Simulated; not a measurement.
**Cs started on a Ca site and Ca started on a Cs site in perovskite CsCaF3, 40 atoms, charge 0**

Wanted: geometry and frontier levels of the defect cell, compared across PBEsol, HSE06 and r²SCAN.

All numbers are computed with an electronic-structure code (PAW, plane waves).

## Step 1: The system as built

40 atoms (8 Ca, 8 Cs, 24 F); a = 8.989 Å, b = 8.989 Å, c = 8.989 Å, α = 90.00°, β = 90.00°, γ = 90.00°. All atoms were shaken off their sites by about 0.02 Å along each axis. Defect site 1: (0.250, 0.250, 0.250). Defect site 2: (0.000, 0.000, 0.000).

Plan of the steps: (2) PBEsol relaxation at the single k point (¼, ¼, ¼), on 8 threads of Intel Xeon Platinum 8259CL at 2.50GHz; (3) HSE06 single point at the single k point (¼, ¼, ¼), on 8 threads of Intel Xeon Platinum 8259CL at 2.50GHz; (4) r²SCAN single point at the single k point (¼, ¼, ¼), on 8 threads of Intel Xeon Platinum 8259CL at 2.50GHz.

## Step 2: PBEsol relaxation in the fixed cell

in.yaml

```yaml
crystal:
  lattice:
    - [8.988828, 0.000000, 0.000000]
    - [0.000000, 8.988828, 0.000000]
    - [0.000000, 0.000000, 8.988828]
  atoms:
    - { symbol: Ca, position: [0.998983, 0.003559, 0.001215] }
    - { symbol: Ca, position: [0.250503, 0.250332, 0.745585] }
    - { symbol: Ca, position: [0.248200, 0.748193, 0.248122] }
    - { symbol: Ca, position: [0.244283, 0.748349, 0.745484] }
    - { symbol: Ca, position: [0.751184, 0.250171, 0.250433] }
    - { symbol: Ca, position: [0.749470, 0.252165, 0.751457] }
    - { symbol: Ca, position: [0.750799, 0.749917, 0.249511] }
    - { symbol: Ca, position: [0.748108, 0.750636, 0.750261] }
    - { symbol: Cs, position: [0.998518, 0.001393, 0.501651] }
    - { symbol: Cs, position: [0.996587, 0.500083, 0.995771] }
    - { symbol: Cs, position: [0.998757, 0.503828, 0.500302] }
    - { symbol: Cs, position: [0.503632, 0.998791, 0.994539] }
    - { symbol: Cs, position: [0.501125, 0.997363, 0.502096] }
    - { symbol: Cs, position: [0.497466, 0.496923, 0.002240] }
    - { symbol: Cs, position: [0.503853, 0.496541, 0.500209] }
    - { symbol: Cs, position: [0.248072, 0.247333, 0.252813] }
    - { symbol: F, position: [0.248878, 0.250704, 0.001579] }
    - { symbol: F, position: [0.249126, 0.247582, 0.501242] }
    - { symbol: F, position: [0.245995, 0.749456, 0.999687] }
    - { symbol: F, position: [0.251606, 0.748102, 0.496443] }
    - { symbol: F, position: [0.751723, 0.251093, 0.001235] }
    - { symbol: F, position: [0.747817, 0.250130, 0.500414] }
    - { symbol: F, position: [0.748245, 0.750395, 0.005111] }
    - { symbol: F, position: [0.749573, 0.744751, 0.502374] }
    - { symbol: F, position: [0.002291, 0.247065, 0.247340] }
    - { symbol: F, position: [0.997609, 0.249228, 0.749989] }
    - { symbol: F, position: [0.997940, 0.748802, 0.248926] }
    - { symbol: F, position: [0.000545, 0.754764, 0.752227] }
    - { symbol: F, position: [0.498748, 0.249079, 0.252322] }
    - { symbol: F, position: [0.500929, 0.250736, 0.748715] }
    - { symbol: F, position: [0.499654, 0.749255, 0.252049] }
    - { symbol: F, position: [0.498767, 0.748824, 0.751265] }
    - { symbol: F, position: [0.249032, 0.998358, 0.248553] }
    - { symbol: F, position: [0.249219, 0.998890, 0.748165] }
    - { symbol: F, position: [0.253133, 0.500800, 0.250425] }
    - { symbol: F, position: [0.249013, 0.504269, 0.751442] }
    - { symbol: F, position: [0.750588, 0.998414, 0.247938] }
    - { symbol: F, position: [0.743551, 0.001077, 0.748425] }
    - { symbol: F, position: [0.748196, 0.499453, 0.246868] }
    - { symbol: F, position: [0.746981, 0.500024, 0.750431] }
  symmetry: { detect: false }
kpoints:
  mp_grid: { grid: [1, 1, 1], shift: [0.25, 0.25, 0.25] }
hamiltonian:
  xc: pbesol
scf:
  occupations: { method: fermi_dirac, width: 0.01 }
relax:
  f_tol: 0.03
  max_steps: 80
  escape_saddle: false
  adjacent_minimum: "off"
output:
  forces: true
  eigenvalues: true
  populations: true
```

Command:

```sh
> dft run in.yaml --threads 8 --pin off --max-ram 13300MiB --runs-dir r --events-out ev --progress --plain
```

The program printed:

```text
Pseudopotentials: kind: paw
Functional definition: PBEsol
  exchange = pbesol_x
  correlation = pbesol_c
Crystal: 40 atoms, lattice volume = 726.289 Å³
Basis set: ecut = 420 eV, 14147 PW (Γ), exchange–correlation on 128×128×128 points (8 copies of the dense FFT grid, shifted against one another)
Bands: 200, of which v1, the nominal top of the filled ones, is band 160 counted from 1 (159 counted from 0)
Symmetry: 1 space group operations
k-points: 1
Non-local potential: Ca, projectors of the file, l = 0: 3, l = 1: 2, l = 2: 2
Non-local potential: Cs, projectors of the file, l = 0: 3, l = 1: 2, l = 2: 2, l = 3: 2
Non-local potential: F, projectors of the file, l = 0: 2, l = 1: 2, l = 2: 1
PAW form: soft (Blöchl's): semilocal exchange-correlation on the pseudo side does not see the compensation charge
PAW frozen core: Ca, regenerated for the run's functional, and the local potential with it (the file was generated under x = pbe(κ = 0.804, μ = 0.2195149727645171), c = pbe(β = 0.06672455060314922))
PAW frozen core: Cs, regenerated for the run's functional, and the local potential with it (the file was generated under x = pbe(κ = 0.804, μ = 0.2195149727645171), c = pbe(β = 0.06672455060314922))
PAW frozen core: F, regenerated for the run's functional, and the local potential with it (the file was generated under x = pbe(κ = 0.804, μ = 0.2195149727645171), c = pbe(β = 0.06672455060314922))
PAW one-centre angular grid: Ca, 110 points (default); XC on 64 Gauss nodes
PAW one-centre angular grid: Cs, 194 points (default); XC on 64 Gauss nodes
PAW one-centre angular grid: F, 110 points (default); XC on 64 Gauss nodes
Initial density: superposition of atomic densities (neutral atoms: chi_scale 0, normalization atom), corrected by the library's trained network
Initial wavefunctions: pseudopotential atomic-orbital guess
Functional: x = pbesol(κ = 0.804, μ = 0.12345679012345678), c = pbesol(β = 0.046)
SCF iter   1: F=—  HF=-78308.589708 eV  |F-HF|=—  |Δ(HF+E_count)|=         —  Δρ=1.22e-2  dr2=7.92e-1  ethr=1.77e-3  ⟨swp⟩=11.0  Hψ=1092  notcnv=0
preconditioner: auto → Resta (q_TF=auto, 2.380 Å⁻¹)  ε∞=3.3  [insulator: Δε(μ)=1.827 eV  Ē_g=15.619 eV  σ=0.010 eV  W_gap=1.00  n_scr=170 (ndim 8)  ℏωp=23.8 eV  f_vac=0.030  D(μ)=0.00/eV (n_scr^D=0)  ε∞_Penn≈3.3]
SCF iter   2: F=—  HF=-78308.375531 eV  |F-HF|=—  |Δ(HF+E_count)|=   2.14e-1  Δρ=3.28e-3  dr2=6.12e-2  ethr=2.48e-4  ⟨swp⟩=3.0  Hψ=382  notcnv=0  defer=34
SCF iter   3: F=—  HF=-78308.361825 eV  |F-HF|=—  |Δ(HF+E_count)|=   1.37e-2  Δρ=1.21e-3  dr2=1.66e-2  ethr=1.91e-5  ⟨swp⟩=2.0  Hψ=303  notcnv=0  defer=34
SCF iter   4: F=—  HF=-78308.354997 eV  |F-HF|=—  |Δ(HF+E_count)|=   6.83e-3  Δρ=4.30e-4  dr2=2.15e-3  ethr=5.20e-6  ⟨swp⟩=2.0  Hψ=269  notcnv=0  defer=34
SCF iter   5: F=—  HF=-78308.354669 eV  |F-HF|=—  |Δ(HF+E_count)|=   3.28e-4  Δρ=1.96e-4  dr2=2.22e-4  ethr=6.73e-7  ⟨swp⟩=2.0  Hψ=324  notcnv=0  defer=34
SCF iter   6: F=-78308.354634 eV  HF=-78308.354639 eV  |F-HF|=4.73e-6  |Δ(HF+E_count)|=   3.01e-5  Δρ=5.98e-5  dr2=2.05e-5  ethr=7.03e-9  ⟨swp⟩=11.0  Hψ=1232  notcnv=0
SCF 1 converged in 6 iterations: F = -78308.354634 eV  dr2 = 2.05e-5
relax step   1: F+E_penalty+E_count = -78308.35463405 eV  Δ(F+E_penalty+E_count) = +0.000e0 eV  max|allowed force component| = 5.674e0 eV/Å  Δτ_max = 0.0000 Å  (6 SCF iters, dr2 threshold 2.25e-5 eV, accepted)
Initial density: handed on by an earlier stage of this run
Initial wavefunctions: those handed on with the density
iter 1 solved again at ethr=1.97e-4 eV; its pass at ethr=3.10e-3 eV (dr2=6.32e-1 eV) is discarded
SCF iter   1: F=—  HF=-78312.373112 eV  |F-HF|=—  |Δ(HF+E_count)|=         —  Δρ=1.31e-2  dr2=6.45e-1  ethr=1.97e-4  ⟨swp⟩=1.0  Hψ=797  notcnv=0  defer=21
preconditioner: auto → Resta (q_TF=auto, 2.380 Å⁻¹)  ε∞=3.2  [insulator: Δε(μ)=3.728 eV  Ē_g=16.139 eV  σ=0.010 eV  W_gap=1.00  n_scr=170 (ndim 8)  ℏωp=24.0 eV  f_vac=0.029  D(μ)=0.00/eV (n_scr^D=0)  ε∞_Penn≈3.2]
SCF iter   2: F=—  HF=-78312.163332 eV  |F-HF|=—  |Δ(HF+E_count)|=   2.10e-1  Δρ=5.70e-3  dr2=1.15e-1  ethr=1.97e-4  ⟨swp⟩=2.0  Hψ=300  notcnv=0  defer=21
SCF iter   3: F=—  HF=-78312.131424 eV  |F-HF|=—  |Δ(HF+E_count)|=   3.19e-2  Δρ=1.08e-3  dr2=3.65e-3  ethr=3.59e-5  ⟨swp⟩=3.0  Hψ=314  notcnv=0  defer=34
SCF iter   4: F=—  HF=-78312.129770 eV  |F-HF|=—  |Δ(HF+E_count)|=   1.65e-3  Δρ=5.66e-4  dr2=1.30e-3  ethr=1.14e-6  ⟨swp⟩=2.0  Hψ=374  notcnv=0  defer=34
SCF iter   5: F=—  HF=-78312.129524 eV  |F-HF|=—  |Δ(HF+E_count)|=   2.46e-4  Δρ=9.57e-5  dr2=6.62e-5  ethr=4.06e-7  ⟨swp⟩=2.0  Hψ=304  notcnv=0  defer=34
SCF iter   6: F=-78312.129522 eV  HF=-78312.129523 eV  |F-HF|=7.50e-7  |Δ(HF+E_count)|=   1.12e-6  Δρ=2.79e-5  dr2=8.47e-6  ethr=2.07e-8  ⟨swp⟩=12.0  Hψ=858  notcnv=0
SCF 2 converged in 6 iterations: F = -78312.129522 eV  dr2 = 8.47e-6
relax step   2: F+E_penalty+E_count = -78312.12952184 eV  Δ(F+E_penalty+E_count) = -3.775e0 eV  max|allowed force component| = 1.336e0 eV/Å  Δτ_max = 0.1949 Å  (6 SCF iters, dr2 threshold 1.00e-4 eV, accepted)
SCF iter   1: F=—  HF=-78313.753843 eV  |F-HF|=—  |Δ(HF+E_count)|=         —  Δρ=1.64e-2  dr2=1.12e0  ethr=3.02e-3  ⟨swp⟩=5.0  Hψ=582  notcnv=0  defer=3
preconditioner: auto → Resta (q_TF=auto, 2.380 Å⁻¹)  ε∞=3.2  [insulator: Δε(μ)=5.280 eV  Ē_g=16.270 eV  σ=0.010 eV  W_gap=1.00  n_scr=170 (ndim 8)  ℏωp=24.0 eV  f_vac=0.029  D(μ)=0.00/eV (n_scr^D=0)  ε∞_Penn≈3.2]
SCF iter   2: F=—  HF=-78313.404579 eV  |F-HF|=—  |Δ(HF+E_count)|=   3.49e-1  Δρ=7.47e-3  dr2=2.04e-1  ethr=3.50e-4  ⟨swp⟩=2.0  Hψ=311  notcnv=0  defer=34
SCF iter   3: F=—  HF=-78313.345919 eV  |F-HF|=—  |Δ(HF+E_count)|=   5.87e-2  Δρ=2.33e-3  dr2=1.94e-2  ethr=6.36e-5  ⟨swp⟩=3.0  Hψ=330  notcnv=0  defer=34
[... from here the SCF cycle lines were not kept, up to the last twenty ...]
relax step   3: F+E_penalty+E_count = -78313.34040161 eV  Δ(F+E_penalty+E_count) = -1.211e0 eV  max|allowed force component| = 6.570e-1 eV/Å  Δτ_max = 0.1978 Å  (6 SCF iters, dr2 threshold 1.00e-4 eV, accepted)
[... from here on, the SCF cycles and remarks between the steps are left out ...]
relax step   4: F+E_penalty+E_count = -78314.06468906 eV  Δ(F+E_penalty+E_count) = -7.243e-1 eV  max|allowed force component| = 6.409e-1 eV/Å  Δτ_max = 0.2000 Å  (6 SCF iters, dr2 threshold 2.70e-5 eV, accepted)
relax step   5: F+E_penalty+E_count = -78314.70514706 eV  Δ(F+E_penalty+E_count) = -6.405e-1 eV  max|allowed force component| = 2.797e-1 eV/Å  Δτ_max = 0.1949 Å  (6 SCF iters, dr2 threshold 9.93e-5 eV, accepted)
relax step   6: F+E_penalty+E_count = -78315.10848192 eV  Δ(F+E_penalty+E_count) = -4.033e-1 eV  max|allowed force component| = 2.026e-1 eV/Å  Δτ_max = 0.2000 Å  (7 SCF iters, dr2 threshold 1.49e-5 eV, accepted)
relax step   7: F+E_penalty+E_count = -78315.36319282 eV  Δ(F+E_penalty+E_count) = -2.547e-1 eV  max|allowed force component| = 4.037e-1 eV/Å  Δτ_max = 0.1955 Å  (7 SCF iters, dr2 threshold 7.82e-6 eV, accepted)
relax step   8: F+E_penalty+E_count = -78315.55245491 eV  Δ(F+E_penalty+E_count) = -1.893e-1 eV  max|allowed force component| = 3.561e-1 eV/Å  Δτ_max = 0.2000 Å  (5 SCF iters, dr2 threshold 8.56e-5 eV, accepted)
relax step   9: F+E_penalty+E_count = -78315.72438953 eV  Δ(F+E_penalty+E_count) = -1.719e-1 eV  max|allowed force component| = 1.262e-1 eV/Å  Δτ_max = 0.1956 Å  (6 SCF iters, dr2 threshold 9.86e-5 eV, accepted)
relax step  10: F+E_penalty+E_count = -78315.83713835 eV  Δ(F+E_penalty+E_count) = -1.127e-1 eV  max|allowed force component| = 8.534e-2 eV/Å  Δτ_max = 0.2000 Å  (8 SCF iters, dr2 threshold 2.00e-6 eV, accepted)
relax step  11: F+E_penalty+E_count = -78315.89356169 eV  Δ(F+E_penalty+E_count) = -5.642e-2 eV  max|allowed force component| = 3.539e-2 eV/Å  Δτ_max = 0.2000 Å  (8 SCF iters, dr2 threshold 9.15e-7 eV, accepted)
relax step  12: F+E_penalty+E_count = -78315.88110645 eV  Δ(F+E_penalty+E_count) = +1.246e-2 eV  max|allowed force component| = 1.626e-1 eV/Å  Δτ_max = 0.1880 Å  (8 SCF iters, rejected (line search))
relax step  13: F+E_penalty+E_count = -78315.90380243 eV  Δ(F+E_penalty+E_count) = -1.024e-2 eV  max|allowed force component| = 2.979e-2 eV/Å  Δτ_max = 0.0940 Å  (8 SCF iters, accepted)
relax step  14: F+E_penalty+E_count = -78315.91322548 eV  Δ(F+E_penalty+E_count) = -9.423e-3 eV  max|allowed force component| = 3.309e-2 eV/Å  Δτ_max = 0.0981 Å  (8 SCF iters, accepted)
relax step  15: F+E_penalty+E_count = -78315.92148833 eV  Δ(F+E_penalty+E_count) = -8.263e-3 eV  max|allowed force component| = 7.341e-2 eV/Å  Δτ_max = 0.1474 Å  (8 SCF iters, accepted)
relax step  16: F+E_penalty+E_count = -78315.92509215 eV  Δ(F+E_penalty+E_count) = -3.604e-3 eV  max|allowed force component| = 1.043e-1 eV/Å  Δτ_max = 0.1069 Å  (6 SCF iters, dr2 threshold 5.39e-6 eV, accepted)
relax step  17: F+E_penalty+E_count = -78315.93177027 eV  Δ(F+E_penalty+E_count) = -6.678e-3 eV  max|allowed force component| = 1.140e-2 eV/Å  Δτ_max = 0.0402 Å  (6 SCF iters, dr2 threshold 1.09e-5 eV, accepted)
iter 1 solved again at ethr=3.51e-10 eV; its pass at ethr=3.10e-3 eV (dr2=1.12e-6 eV) is discarded
SCF iter   1: F=—  HF=-78315.932477 eV  |F-HF|=—  |Δ(HF+E_count)|=         —  Δρ=1.46e-5  dr2=1.16e-6  ethr=3.51e-10  ⟨swp⟩=2.0  Hψ=523  notcnv=0
preconditioner: auto → Resta (q_TF=auto, 2.380 Å⁻¹)  ε∞=3.1  [insulator: Δε(μ)=6.713 eV  Ē_g=16.551 eV  σ=0.010 eV  W_gap=1.00  n_scr=170 (ndim 8)  ℏωp=24.0 eV  f_vac=0.051  D(μ)=0.00/eV (n_scr^D=0)  ε∞_Penn≈3.1]
SCF iter   2: F=—  HF=-78315.931770 eV  |F-HF|=—  |Δ(HF+E_count)|=   7.07e-4  Δρ=7.35e-6  dr2=4.05e-7  ethr=3.51e-10  ⟨swp⟩=2.0  Hψ=323  notcnv=0
SCF iter   3: F=—  HF=-78315.931770 eV  |F-HF|=—  |Δ(HF+E_count)|=   1.24e-7  Δρ=3.85e-6  dr2=1.44e-7  ethr=1.27e-10  ⟨swp⟩=3.0  Hψ=293  notcnv=0
SCF iter   4: F=-78315.931771 eV  HF=-78315.931771 eV  |F-HF|=2.20e-9  |Δ(HF+E_count)|=   1.10e-7  Δρ=1.94e-6  dr2=1.49e-8  ethr=3.13e-11  ⟨swp⟩=4.0  Hψ=625  notcnv=0
SCF 18 converged in 4 iterations: F = -78315.931771 eV  dr2 = 1.49e-8
relax step  18: F+E_penalty+E_count = -78315.93177057 eV  Δ(F+E_penalty+E_count) = -2.997e-7 eV  max|allowed force component| = 1.145e-2 eV/Å  Δτ_max = 0.0000 Å  (4 SCF iters, accepted)
SCF converged after 4 iterations
Free energy (F): -78315.931771 eV
Harris-Foulkes:  -78315.931771 eV  (|F-HF|=2.20e-9)
Internal energy: -78315.931771 eV  (E = F + TS)
E sigma→0 (E₀):  -78315.931771 eV
Fermi energy:    6.710393 eV
--- Per-component energies (eV) ---
  E_band       = -1965.245667
  E_kinetic    = 8351.144990
  E_local      = -23473.582519  (includes V_loc(G=0)·N_el)
  E_nonlocal   = 2537.079220
  E_hartree    = 8867.589853
  E_xc         = -4384.201816
  E_vxc        = -4843.600463  (∫ρ·V_xc dr)
  E_paw        = -51210.089064  (= ΣΔE_a)
  E_vpaw       = -2271.516980  (= ΣTr[D̂ρ^β])
  E_aug_tail   = 0.048753  (compensation charges beyond the density's cutoff)
  E_ewald      = -19007.043446
  E_core_change = 3.122258  (= ΣΔE_core)
  E_smearing   = -0.000000  (= −TS)
  E_closure    = 0.000000  (closes the sum)
  Σ components = -78315.931771   (vs F -78315.931771, Δ=0.00e0)
--- Forces (eV/Å), atoms counted from 1 ---
  atom   1  Ca    -0.00602967     0.00430122    -0.00686048
  atom   2  Ca     0.00103403     0.00225196    -0.00061248
  atom   3  Ca     0.00351402    -0.00239714     0.00105912
  atom   4  Ca     0.00608781     0.00680263     0.00368196
  atom   5  Ca     0.00866312    -0.00227950    -0.00475233
  atom   6  Ca     0.00129740    -0.00115763    -0.00048660
  atom   7  Ca     0.00093333    -0.00137229     0.00129527
  atom   8  Ca    -0.00634768     0.00261420    -0.00013466
  atom   9  Cs     0.00126473     0.00132537    -0.00408589
  atom  10  Cs     0.00343651    -0.00155082     0.00403654
  atom  11  Cs     0.00164572     0.00070842    -0.00215508
  atom  12  Cs    -0.00247053    -0.00199516     0.00038147
  atom  13  Cs    -0.00473354    -0.00768248    -0.00317266
  atom  14  Cs    -0.00318627    -0.00072184     0.00032314
  atom  15  Cs    -0.00647354     0.00811542    -0.00196650
  atom  16  Cs     0.00743234    -0.00290759     0.00559243
  atom  17  F     -0.00363470     0.00439467     0.00017486
  atom  18  F      0.00072013     0.00377059    -0.00401573
  atom  19  F      0.00236325    -0.00393047     0.00275813
  atom  20  F     -0.00005507    -0.00187140    -0.00328648
  atom  21  F      0.00378769     0.00323048     0.00071458
  atom  22  F      0.00543991    -0.00155590    -0.00252656
  atom  23  F     -0.00094066     0.00156964     0.00270799
  atom  24  F      0.00057809    -0.00034653     0.00029936
  atom  25  F     -0.00785961    -0.00192321     0.01144797
  atom  26  F      0.00274498    -0.00422197     0.00157456
  atom  27  F     -0.00013181     0.00306580     0.00061014
  atom  28  F     -0.00007036     0.00440584     0.00298994
  atom  29  F     -0.00644465     0.00248690    -0.00180527
  atom  30  F     -0.00368471     0.00352832     0.00148469
  atom  31  F     -0.00104192    -0.00224993     0.00325551
  atom  32  F      0.00155779    -0.00508218    -0.00282377
  atom  33  F      0.00199752     0.00012085     0.00127672
  atom  34  F     -0.00360204    -0.00370860    -0.00082364
  atom  35  F     -0.00395819    -0.00125355     0.00193133
  atom  36  F     -0.00227907    -0.00404901    -0.00255590
  atom  37  F      0.00265034     0.00466176    -0.00080207
  atom  38  F      0.00244894    -0.00084606    -0.00519367
  atom  39  F      0.00357814    -0.00261284     0.00375039
  atom  40  F     -0.00027146    -0.00166815    -0.00332689
  max |Σ_I F_I| component: 4.06e-5 eV/Å
--- Band table (eV) ---
  k-point 0: bands = [... 148 lower levels ..., "2.6661", "2.7001", "2.7312", "2.7776", "2.7999", "2.8527", "2.8941", "2.9224", "2.9437", "3.0945", "3.2666", "3.3540", "10.0667", "10.5737", "10.6773", "10.8747", "11.0716", "11.1662", "11.2230", "11.2804", "11.4133", "11.4187", "11.4624", "11.4934", ... 28 higher levels ...]
--- Relaxed structure (18 steps of the walk, 17 accepted, 0 SCFs on fresh bases) ---
  F+E_penalty+E_count = -78315.93177057 eV   max|allowed force component| = 1.145e-2 eV/Å
  atoms:
    - { symbol: Ca, position: [1.0576633984810204, 0.05907836974916693, -0.032885532713699636] }
    - { symbol: Ca, position: [0.25432701952018427, 0.26197747222095313, 0.7445774837297385] }
[... 2 atoms left out ...]
    - { symbol: Ca, position: [0.7642839817560787, 0.2467154856253408, 0.24753720114883762] }
[... 10 atoms left out ...]
    - { symbol: Cs, position: [0.25255074908025266, 0.21593902751367336, 0.283433649693895] }
    - { symbol: F, position: [0.24641211751956243, 0.23726481455379345, -0.019531723460330684] }
[... 3 atoms left out ...]
    - { symbol: F, position: [0.7116984505451439, 0.252901013226439, -0.002697725316704389] }
[... 3 atoms left out ...]
    - { symbol: F, position: [-0.020981299023171533, 0.19723981244401742, 0.14819809240858925] }
[... 3 atoms left out ...]
    - { symbol: F, position: [0.5341770383224758, 0.26910975082345867, 0.2824583172570403] }
[... 3 atoms left out ...]
    - { symbol: F, position: [0.2016033078026891, 0.9602913917175732, 0.13173416477370672] }
[... 3 atoms left out ...]
    - { symbol: F, position: [0.7410797522841531, 0.9968336031020004, 0.2617264926799792] }
[... 3 atoms left out; the next input holds them all, rounded ...]
--- Löwdin populations: 40 sites ---
  site symbol       q [e]
     0     Ca      8.2379
     1     Ca      8.2488
     2     Ca      8.2558
     3     Ca      8.2578
     4     Ca      8.2536
     5     Ca      8.2577
     6     Ca      8.2614
     7     Ca      8.2610
     8     Cs      8.1032
     9     Cs      8.1071
    10     Cs      8.1064
    11     Cs      8.1072
    12     Cs      8.1037
    13     Cs      8.1081
    14     Cs      8.1077
    15     Cs      8.0973
    16      F      7.7582
    17      F      7.7728
    18      F      7.7667
    19      F      7.7671
    20      F      7.7673
    21      F      7.7661
    22      F      7.7672
    23      F      7.7685
    24      F      7.7649
    25      F      7.7576
    26      F      7.7678
    27      F      7.7654
    28      F      7.7727
    29      F      7.7665
    30      F      7.7672
    31      F      7.7670
    32      F      7.7662
    33      F      7.7600
    34      F      7.7684
    35      F      7.7650
    36      F      7.7674
    37      F      7.7647
    38      F      7.7670
    39      F      7.7664
  spilling = 0.008554 (of n_electrons = 320.000000)
```

Wall time 68 s (8 threads of Intel Xeon Platinum 8259CL at 2.50GHz, shared host); peak memory 1.3 GiB.

Recorded steps of the relaxation:

| accepted step | energy change (eV) | largest force component (eV/Å) | SCF cycles |
| --- | --- | --- | --- |
| 1 | 0.000 | 5.674 | 6 |
| 2 | -3.775 | 1.336 | 6 |
| 3 | -4.986 | 0.657 | 6 |
| 4 | -5.710 | 0.641 | 6 |
| 5 | -6.351 | 0.280 | 6 |
| 6 | -6.754 | 0.203 | 7 |
| 7 | -7.009 | 0.404 | 7 |
| 8 | -7.198 | 0.356 | 5 |
| 9 | -7.370 | 0.126 | 6 |
| 10 | -7.483 | 0.085 | 8 |
| 11 | -7.539 | 0.035 | 8 |
| 12 | -7.549 | 0.030 | 8 |
| 13 | -7.559 | 0.033 | 8 |
| 14 | -7.567 | 0.073 | 8 |
| 15 | -7.570 | 0.104 | 6 |
| 16 | -7.577 | 0.011 | 6 |
| 17 | -7.577 | 0.011 | 4 |

Largest shifts, less the median shift:

| atom | shift (Å) | dx | dy | dz |
| --- | --- | --- | --- | --- |
| F33 | 1.214 | -0.449 | -0.347 | -1.074 |
| F18 | 1.103 | -1.040 | -0.013 | 0.366 |
| F25 | 1.046 | -0.231 | -0.452 | -0.915 |
| Ca1 | 0.780 | 0.505 | 0.495 | -0.330 |
| F26 | 0.524 | -0.047 | -0.103 | 0.512 |
| F19 | 0.428 | 0.133 | -0.395 | -0.097 |
| F29 | 0.424 | 0.296 | 0.176 | 0.247 |
| F21 | 0.387 | -0.382 | 0.012 | -0.059 |

Neighbours of the placed atom Cs16, before and after:

| atom | before (Å) | after (Å) | own shift (Å) |
| --- | --- | --- | --- |
| F29 | 2.253 | 2.576 | 0.455 |
| F18 | 2.233 | 2.586 | 1.090 |
| F35 | 2.279 | 2.688 | 0.238 |
| F33 | 2.238 | 2.711 | 1.184 |
| F17 | 2.259 | 2.731 | 0.226 |
| F25 | 2.210 | 2.748 | 1.019 |
| Ca1 | 3.864 | 3.625 | 0.788 |
| Cs13 | 3.904 | 3.725 | 0.217 |

At the single k point (¼, ¼, ¼) the filled levels end at 3.354 eV and the empty ones begin at 10.067 eV, a spacing of 6.71 eV.

[end of part 1 of 3]
